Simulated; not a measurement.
AlClFI, SMILES [F][Al]([Cl])[I], a polarisability from point charges

With the program's Python interface.

Run as a notebook:

In [1]:
```python
import warnings

import dft as az
import numpy as np

BASIS_SET = "def2-SVP"
FUNCTIONAL = "pbe0"
```

In [2]:
```python
GEOMETRY = """
F     0.54350    0.71950    1.72960
Al    0.07070   -0.00870    0.14430
Cl    1.05700   -1.86590   -0.49450
I    -1.61560    1.09480   -1.39970
"""
```

In [3]:
```python
warnings.simplefilter("ignore", az.DeckWarning)

alclfi = az.Crystal.molecule()
for line in GEOMETRY.strip().splitlines():
    symbol, *xyz = line.split()
    alclfi = alclfi.atom(symbol, [float(v) for v in xyz])
```

In [4]:
```python
calc = alclfi.calculation().basis(gaussian=BASIS_SET).functional(FUNCTIONAL).forces()
centre = np.mean([site.position_ang for site in alclfi.cartesian_sites], axis=0)
field = 2 * 14.399645 * 3.0 / 25.0 ** 2
```

In [5]:
```python
def dipole(axis, sign):
    arm = 25.0 * np.eye(3)[axis]
    pair = [{"charge": sign * 3.0, "position_ang": (centre - arm).tolist()}, {"charge": -sign * 3.0, "position_ang": (centre + arm).tolist()}]
    deck = calc.input().set(az.key.basis.gaussian.point_charges, pair)
    return np.array(az.Session.from_dict(deck).plan().execute().report["charge_distribution"]["dipole_moment_e_ang"])


print(f"field {field:.4f} V/A")
alpha = np.array([(dipole(axis, 1) - dipole(axis, -1)) / (2 * field) * 14.399645 for axis in range(3)])
print("polarisability tensor (A^3)")
print(np.array2string(alpha, precision=3, suppress_small=True))
print(f"mean {np.trace(alpha) / 3:.3f} A^3 = {np.trace(alpha) / 3 / 0.14818471:.2f} bohr^3")
```
```text
field 0.1382 V/A
polarisability tensor (A^3)
[[ 8.364 -2.477  1.744]
 [-2.484  8.445 -0.684]
 [ 1.745 -0.69   7.699]]
mean 8.169 A^3 = 55.13 bohr^3
```

The geometry is a force-field or estimated start, not a minimum of this method, and the basis set is short of its limit. The field of two point charges is only nearly even. def2 sets replace the cores of elements past krypton by effective core potentials. Without diffuse functions polarisabilities are unreliable, as a rule too low, and they change with the bond lengths of this unrelaxed start. Run time: 18 s on 1 thread of Arm Neoverse V1 (shared host), peak memory 0.22 GiB.

(Lines on the test bed's own set-up are left out of the output.)
